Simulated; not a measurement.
# C on a two-dimensional sheet of ZnO of the honeycomb type: a line through a two-coordinate scan, part 3 of 4

How does the energy of C on a two-dimensional sheet of ZnO of the honeycomb type (2 atoms of substrate and one adsorbate in a 1 × 1 cell) vary with height of C3 above the plane of Zn1, at position of C3 along the first surface vector, from above Zn1 = 0.55 Å?

DFT PBE+D3(BJ), scalar-relativistic, plane waves, PAW.

## (8) Point (0.55 Å, 3.03 Å)

Input file input.yaml:

```yaml
crystal:
  lattice:
    - [3.2718507662, 0.0, 0.0]
    - [-1.6359253831, 2.8335058809, 0.0]
    - [0.0, 0.0, 17.0]
  atoms:
    - { symbol: Zn, position: [0.3333333333, 0.6666666667, 0.2352941176] }
    - { symbol: O, position: [0.6666666667, 0.3333333333, 0.2352941176] }
    - { symbol: C, position: [0.5, 0.6666666667, 0.4135294118], spin: 2.0 }
basis:
  ecutwfc: 420
kpoints:
  mp_grid: { grid: [9, 9, 1] }
hamiltonian:
  xc: pbe
  pseudopotentials: { kind: paw, paw: { folder: soft_1 } }
  dispersion: d3bj
scf:
  occupations: { method: gaussian, width: 0.05 }
output:
  forces: true
  eigenvalues: true
  populations: true
magnetization:
  spin_polarized: true
efield:
  axis: 3
  dipole_correction: true
  ramp_width: 0.04
```

On the command line:

```bash
> dft run input.yaml --threads 1 --pin off --max-ram 3072MiB --backend cpu --events-out ev --progress --plain --runs-dir out
```

Output:

```text
Warning: RAYON_NUM_THREADS=1 ignored (pool sized by the plan → 1); use --threads N
Engine: dft, aarch64-unknown-linux-gnu
Pseudopotentials: kind: paw
Pseudopotential: Zn, paw, valence charge 12, recommended cutoff 420 eV (normal), <dir>
Pseudopotential: O, paw, valence charge 6, recommended cutoff 420 eV (normal), <dir>
Pseudopotential: C, paw, valence charge 4, recommended cutoff 420 eV (normal), <dir>
Functional definition: PBE
  parameter kappa = 0.804
  parameter beta = 0.06672455060314922
  exchange = pbe_x(kappa = kappa, mu = beta*pi^2/3)
  correlation = pbe_c(beta = beta)
Crystal: 3 atoms, lattice volume = 157.604 Å³
Basis set: ecut = 420 eV, 3153 PW (Γ), exchange–correlation on 48×48×240 points (8 copies of the dense FFT grid, shifted against one another)
Bands: 16, of which v1, the nominal top of the filled ones, is band 11 counted from 1 (10 counted from 0)
Symmetry: 1 space group operations
k-points: 41 of 81 (time reversal used)
Non-local potential: Zn, projectors of the file, l = 0: 2, l = 1: 2, l = 2: 3, l = 3: 1
Non-local potential: O, projectors of the file, l = 0: 2, l = 1: 2, l = 2: 1
Non-local potential: C, projectors of the file, l = 0: 2, l = 1: 2, l = 2: 1
PAW form: soft (Blöchl's): semilocal exchange-correlation on the pseudo side does not see the compensation charge
PAW one-centre angular grid: Zn, 590 points (default); XC on 64 Gauss nodes
PAW one-centre angular grid: O, 110 points (default); XC on 64 Gauss nodes
PAW one-centre angular grid: C, 110 points (default); XC on 64 Gauss nodes
Starting moments: Σ|m| = 2 μB on 1 of 3 sites
Initial wavefunctions: pseudopotential atomic-orbital guess
Functional: x = pbe(κ = 0.804, μ = 0.2195149727645171), c = pbe(β = 0.06672455060314922)
SCF iter   1: F=—  HF=-4132.465000 eV  |F-HF|=—  |Δ(HF+E_count)|=         —  Δρ=3.55e-2 (↑3.55e-2 ↓3.22e-2)  dr2=7.92e0  dr2_m=6.11e-2  M=2.000 μB ∫|m|=2.000 μB  β_m=0.30  ethr=3.10e-3  p=0.000 e·Å  D=1.72e-6 V/Å  ΔV_dip=-0.00 eV  dr2_dipole=7.58e-3  V_vac-E_F(+/−)=6.24/6.24 eV  ⟨swp⟩=6.3  Hψ=8130  notcnv=0
efield: sawtooth ramp at fractional position 0.8044 (placed from the atoms, in the widest stretch of the axis that holds none; the zero of the levels goes with the place), width 0.0400; the density the first Hamiltonian is built on has a dipole p = 0.000 e·Å; the dipole correction subtracts the counter field D = 1.72e-6 V/Å, which shifts the + side's vacuum level by -0.00 eV against the − side's; the planar-averaged density in the ramp window peaks in size at 5.7e-6 e/Å³
preconditioner: auto → none  [insulator: Δε(μ)=0.156 eV  Ē_g=10.514 eV  σ=0.050 eV  W_gap=0.69  n_scr=10 (ndim 8)  ℏωp=13.9 eV  f_vac=0.610  D(μ)=0.57/eV (n_scr^D=4)  ε∞_Penn≈2.7]
SCF iter   2: F=—  HF=-4130.599591 eV  |F-HF|=—  |Δ(HF+E_count)|=    1.87e0  Δρ=1.94e-2 (↑1.94e-2 ↓1.48e-2)  dr2=3.85e0  dr2_m=5.22e-2  M=2.291 μB ∫|m|=2.334 μB  β_m=1.00  ethr=3.10e-3  p=0.034 e·Å  D=3.96e-2 V/Å  ΔV_dip=-0.67 eV  dr2_dipole=9.34e-1  V_vac-E_F(+/−)=5.75/6.42 eV  ⟨swp⟩=3.3  Hψ=3579  notcnv=0  defer=73  κ⁻¹=1.0e0(r=1)
preconditioner: auto → LDOS  [metal: Δε(μ)=0.001 eV  Ē_g=9.549 eV  σ=0.050 eV  W_gap=0.01  n_scr=10 (ndim 8)  ℏωp=13.9 eV  f_vac=0.615  D(μ)=3.45/eV (n_scr^D=10)]
spin=Collinear: LDOS preconditioning applied to the charge; magnetization (m = ρ↑ − ρ↓) channel mixes plain (no charge-response kernel on spin).
SCF iter   3: F=—  HF=-4130.629027 eV  |F-HF|=—  |Δ(HF+E_count)|=   2.94e-2  Δρ=1.32e-2 (↑1.32e-2 ↓1.10e-2)  dr2=1.10e0  dr2_m=2.95e-2  M=2.000 μB ∫|m|=2.003 μB  β_m=0.30  ethr=3.10e-3  p=-0.017 e·Å  D=-1.94e-2 V/Å  ΔV_dip=0.33 eV  dr2_dipole=3.71e-3  V_vac-E_F(+/−)=6.29/5.96 eV  ⟨swp⟩=2.3  Hψ=3193  notcnv=0  defer=86  κ⁻¹=2.5e-2(r=2)
SCF iter   4: F=—  HF=-4130.432955 eV  |F-HF|=—  |Δ(HF+E_count)|=   1.96e-1  Δρ=8.44e-3 (↑8.34e-3 ↓8.44e-3)  dr2=9.37e-1  dr2_m=7.90e-3  M=2.197 μB ∫|m|=2.204 μB  β_m=1.00  ethr=3.10e-3  p=-0.020 e·Å  D=-2.29e-2 V/Å  ΔV_dip=0.39 eV  dr2_dipole=2.06e-1  V_vac-E_F(+/−)=5.99/5.60 eV  ⟨swp⟩=2.6  Hψ=2804  notcnv=0  defer=74  κ⁻¹=1.7e-3(r=3)
SCF iter   5: F=—  HF=-4130.383488 eV  |F-HF|=—  |Δ(HF+E_count)|=   4.95e-2  Δρ=2.10e-3 (↑2.10e-3 ↓2.10e-3)  dr2=5.92e-3  dr2_m=2.96e-3  M=2.048 μB ∫|m|=2.055 μB  β_m=0.30  ethr=3.10e-3  p=-0.052 e·Å  D=-5.96e-2 V/Å  ΔV_dip=1.01 eV  dr2_dipole=3.52e-4  V_vac-E_F(+/−)=6.24/5.22 eV  ⟨swp⟩=2.2  Hψ=2310  notcnv=0  defer=80  κ⁻¹=3.2e-4(r=4)
SCF iter   6: F=—  HF=-4130.393466 eV  |F-HF|=—  |Δ(HF+E_count)|=   9.98e-3  Δρ=1.43e-3 (↑1.38e-3 ↓1.43e-3)  dr2=2.56e-3  dr2_m=1.67e-3  M=2.047 μB ∫|m|=2.055 μB  β_m=0.30  ethr=2.69e-5  p=-0.051 e·Å  D=-5.85e-2 V/Å  ΔV_dip=1.00 eV  dr2_dipole=3.07e-4  V_vac-E_F(+/−)=6.22/5.23 eV  ⟨swp⟩=2.4  Hψ=2341  notcnv=0  defer=80  κ⁻¹=1.3e-5(r=5)
SCF iter   7: F=—  HF=-4130.401314 eV  |F-HF|=—  |Δ(HF+E_count)|=   7.85e-3  Δρ=1.21e-3 (↑1.21e-3 ↓8.54e-4)  dr2=1.50e-3  dr2_m=1.44e-3  M=2.039 μB ∫|m|=2.046 μB  β_m=0.30  ethr=1.17e-5  p=-0.052 e·Å  D=-6.00e-2 V/Å  ΔV_dip=1.02 eV  dr2_dipole=2.29e-4  V_vac-E_F(+/−)=6.24/5.22 eV  ⟨swp⟩=2.7  Hψ=2303  notcnv=0  defer=80  κ⁻¹=4.1e-7(r=6)
SCF iter   8: F=—  HF=-4130.402744 eV  |F-HF|=—  |Δ(HF+E_count)|=   1.43e-3  Δρ=7.79e-4 (↑7.79e-4 ↓6.20e-4)  dr2=2.59e-4  dr2_m=7.00e-4  M=2.042 μB ∫|m|=2.050 μB  β_m=0.30  ethr=6.83e-6  p=-0.052 e·Å  D=-5.99e-2 V/Å  ΔV_dip=1.02 eV  dr2_dipole=5.60e-5  V_vac-E_F(+/−)=6.23/5.21 eV  ⟨swp⟩=2.3  Hψ=1901  notcnv=0  defer=80  κ⁻¹=2.9e-7(r=7)
SCF iter   9: F=—  HF=-4130.403368 eV  |F-HF|=—  |Δ(HF+E_count)|=   6.24e-4  Δρ=6.45e-4 (↑6.45e-4 ↓4.43e-4)  dr2=3.84e-4  dr2_m=4.18e-4  M=2.042 μB ∫|m|=2.050 μB  β_m=1.20  ethr=1.18e-6  p=-0.052 e·Å  D=-5.97e-2 V/Å  ΔV_dip=1.01 eV  dr2_dipole=8.25e-5  V_vac-E_F(+/−)=6.23/5.21 eV  ⟨swp⟩=2.0  Hψ=1466  notcnv=0  defer=80
Mixer restart at iter 9: flushing history
spin-set hold released at iteration 9 (site moments contracting): the magnetisation degrees of freedom join the quasi-Newton model from the next iteration; the mixer history was flushed
SCF iter  10: F=—  HF=-4130.404040 eV  |F-HF|=—  |Δ(HF+E_count)|=   6.72e-4  Δρ=3.62e-4 (↑3.62e-4 ↓2.12e-4)  dr2=1.78e-3  dr2_m=1.15e-5  M=2.039 μB ∫|m|=2.047 μB  β_m=0.35  ethr=1.18e-6  p=-0.052 e·Å  D=-5.95e-2 V/Å  ΔV_dip=1.01 eV  dr2_dipole=3.89e-4  V_vac-E_F(+/−)=6.21/5.20 eV  ⟨swp⟩=2.3  Hψ=2189  notcnv=0  defer=80
density mixer auto → msr1: a metal under ldos (density of states about μ 1.10 of a free-electron gas's, 10 screened modes)
SCF iter  11: F=—  HF=-4130.403968 eV  |F-HF|=—  |Δ(HF+E_count)|=   7.21e-5  Δρ=3.50e-4 (↑3.50e-4 ↓9.86e-5)  dr2=6.78e-4  dr2_m=5.17e-5  M=2.042 μB ∫|m|=2.050 μB  β_m=0.67  ethr=1.18e-6  p=-0.052 e·Å  D=-5.92e-2 V/Å  ΔV_dip=1.01 eV  dr2_dipole=1.45e-4  V_vac-E_F(+/−)=6.21/5.21 eV  ⟨swp⟩=2.0  Hψ=1502  notcnv=0  defer=80
SCF iter  12: F=—  HF=-4130.403989 eV  |F-HF|=—  |Δ(HF+E_count)|=   2.03e-5  Δρ=3.71e-5 (↑3.47e-5 ↓3.71e-5)  dr2=1.11e-6  dr2_m=1.51e-6  M=2.046 μB ∫|m|=2.054 μB  β_m=0.78  ethr=1.18e-6  p=-0.051 e·Å  D=-5.82e-2 V/Å  ΔV_dip=0.99 eV  dr2_dipole=1.15e-7  V_vac-E_F(+/−)=6.20/5.22 eV  ⟨swp⟩=2.0  Hψ=1337  notcnv=0  defer=80
SCF iter  13: F=—  HF=-4130.403983 eV  |F-HF|=—  |Δ(HF+E_count)|=   5.46e-6  Δρ=1.66e-5 (↑1.21e-5 ↓1.66e-5)  dr2=5.37e-7  dr2_m=1.72e-7  M=2.046 μB ∫|m|=2.055 μB  β_m=0.77  ethr=5.03e-9  p=-0.051 e·Å  D=-5.81e-2 V/Å  ΔV_dip=0.99 eV  dr2_dipole=5.64e-8  V_vac-E_F(+/−)=6.20/5.22 eV  ⟨swp⟩=2.0  Hψ=2425  notcnv=0  defer=80
SCF iter  14: F=—  HF=-4130.403985 eV  |F-HF|=—  |Δ(HF+E_count)|=   1.59e-6  Δρ=1.05e-5 (↑1.05e-5 ↓4.88e-6)  dr2=1.56e-7  dr2_m=3.87e-8  M=2.046 μB ∫|m|=2.055 μB  β_m=0.70  ethr=2.44e-9  p=-0.051 e·Å  D=-5.81e-2 V/Å  ΔV_dip=0.99 eV  dr2_dipole=5.12e-9  V_vac-E_F(+/−)=6.20/5.22 eV  ⟨swp⟩=2.0  Hψ=2112  notcnv=0  defer=80
SCF iter  15: F=—  HF=-4130.403985 eV  |F-HF|=—  |Δ(HF+E_count)|=   1.71e-8  Δρ=3.53e-6 (↑2.26e-6 ↓3.53e-6)  dr2=2.24e-8  dr2_m=7.06e-9  M=2.046 μB ∫|m|=2.055 μB  β_m=0.72  ethr=4.55e-10  p=-0.051 e·Å  D=-5.81e-2 V/Å  ΔV_dip=0.99 eV  dr2_dipole=1.75e-10  V_vac-E_F(+/−)=6.20/5.22 eV  ⟨swp⟩=9.2  Hψ=6812  notcnv=0
iter 16 met the thresholds in force, and the SCF goes on: an eigenvalue changes by 4.13 meV, over its tolerance of 0.50 meV (output.eigenvalues, Limitations)
SCF iter  16: F=-4130.403985 eV  HF=-4130.403985 eV  |F-HF|=1.08e-10  |Δ(HF+E_count)|=   2.62e-8  Δρ=1.60e-6 (↑1.60e-6 ↓7.32e-7)  dr2=1.64e-8  dr2_m=1.18e-9  M=2.046 μB ∫|m|=2.055 μB  β_m=0.60  ethr=1.02e-10  p=-0.051 e·Å  D=-5.81e-2 V/Å  ΔV_dip=0.99 eV  dr2_dipole=3.59e-9  V_vac-E_F(+/−)=6.20/5.22 eV  ⟨swp⟩=5.7  Hψ=5264  notcnv=0
SCF iter  17: F=-4130.403985 eV  HF=-4130.403985 eV  |F-HF|=1.19e-9  |Δ(HF+E_count)|=   1.22e-8  Δρ=3.68e-7 (↑3.68e-7 ↓3.23e-7)  dr2=2.65e-10  dr2_m=1.48e-10  M=2.046 μB ∫|m|=2.055 μB  ethr=7.44e-11  p=-0.051 e·Å  D=-5.81e-2 V/Å  ΔV_dip=0.99 eV  dr2_dipole=6.17e-11  V_vac-E_F(+/−)=6.20/5.22 eV  ⟨swp⟩=3.0  Hψ=4883  notcnv=0
SCF 1 converged in 17 iterations: F = -4130.403985 eV  dr2 = 2.65e-10
SCF converged after 17 iterations
an eigenvalue changed by more than its tolerance at an iteration that met the thresholds in force, so the SCF went on 1 time: the last check found none over its tolerance
Magnetization: 2.0457 μB (12.0229 up, 9.9771 down)
Absolute magnetization: 2.0552 μB (∫|ρ↑−ρ↓|, with the PAW one-centre terms)
Spin contamination: 0.0035 ħ² per cell (⟨S²⟩ above its minimum at these occupations)
Per-site moments (μB) at R_I (Å): [(0.01202885554477674, 0.7792141171695787), (0.05592595446349099, 0.7792141171695787), (1.6820945060208479, 1.269954882584182)]
Free energy (F): -4130.403985 eV
Harris-Foulkes:  -4130.403985 eV  (|F-HF|=1.19e-9)
Internal energy: -4130.402707 eV  (E = F + TS)
E sigma→0 (E₀):  -4130.403346 eV
Entropy (-TS):   -0.001278 eV (-0.426 meV/atom)
Fermi energy:    -3.045978 eV
Dipole field:    D = -0.058137 V/Å  (p = -0.050635 e·Å, saw-weighted, corrected)
Work function:   Φ+ = 6.2039 eV   Φ− = 5.2156 eV
Levels:          The Fermi level and band energies are counted from a zero that moves with the ramp; work functions are not
--- Per-component energies (eV) ---
  E_band       = -181.892954
  E_kinetic    = 383.134389
  E_local      = -10601.048588  (includes V_loc(G=0)·N_el)
  E_nonlocal   = 903.364156
  E_hartree    = 4897.835236
  E_xc         = -189.933207
  E_vxc        = -190.563668  (∫ρ·V_xc dr)
  E_paw        = -2160.220768  (= ΣΔE_a)
  E_vpaw       = -471.220421  (= ΣTr[D̂ρ^β])
  E_aug_tail   = 0.000520  (compensation charges beyond the density's cutoff)
  E_efield     = 0.001472  (sawtooth field / dipole correction)
  E_vefield    = -1.230134  (∫n·V_field dr)
  E_ewald      = 2636.767412
  E_disp       = -0.303328  (pairwise vdW)
  E_smearing   = -0.001278  (= −TS)
  E_closure    = -0.000000  (closes the sum)
  Σ components = -4130.403985   (vs F -4130.403985, Δ=0.00e0)
--- Forces (eV/Å), atoms counted from 1 ---
  atom   1  Zn     0.01403298     0.00385066     0.35295084
  atom   2  O      0.02668312    -0.01300950    -0.20186629
  atom   3  C     -0.04071653     0.00915916    -0.15107090
  max |Σ_I F_I| component: 1.36e-5 eV/Å
--- Band table (eV; the first three rows and the last of 82) ---
  k-point 0 ↑: bands = ["-20.6008", "-12.8501", "-9.2332", "-9.2327", "-7.8360", "-7.7955", "-7.7953", "-5.7597", "-4.0324", "-3.0572", "-3.0537", "-2.0335", "-2.0047", "-0.8736", "1.9280", "2.5929"]
  k-point 1 ↑: bands = ["-20.5443", "-12.7476", "-9.2545", "-9.1503", "-7.8871", "-7.8197", "-7.8000", "-5.5602", "-4.0721", "-3.5016", "-3.2619", "-2.3841", "-2.0943", "-0.3207", "2.1525", "2.8097"]
  k-point 2 ↑: bands = ["-20.3982", "-12.4677", "-9.2687", "-8.9199", "-8.0713", "-7.8125", "-7.7780", "-5.1008", "-4.8217", "-3.8044", "-3.6012", "-3.2349", "-2.2685", "0.7205", "2.7655", "3.4444"]
  k-point 40 ↓: bands = ["-20.0480", "-9.2627", "-9.0355", "-8.3598", "-8.2575", "-7.8420", "-7.6477", "-6.3201", "-4.9598", "-4.0404", "-2.4302", "-0.5196", "-0.4899", "2.7143", "4.1408", "5.4054"]
--- Löwdin populations: 3 sites ---
  site symbol       q [e]    m [muB]
     0     Zn     10.5271     0.0043
     1      O      7.2492     0.0607
     2      C      4.0547     1.9800
  spilling = 0.007681 (of n_electrons = 22.000000)
```

Wall time 33 s (1 thread of Arm Neoverse V2, shared host); peak memory 0.46 GiB.

This gives work function 6.20 eV (top face), 5.22 eV (bottom face); dipole along +c -0.051 e·Å per cell.

(Part 3 of 4 ends here.)
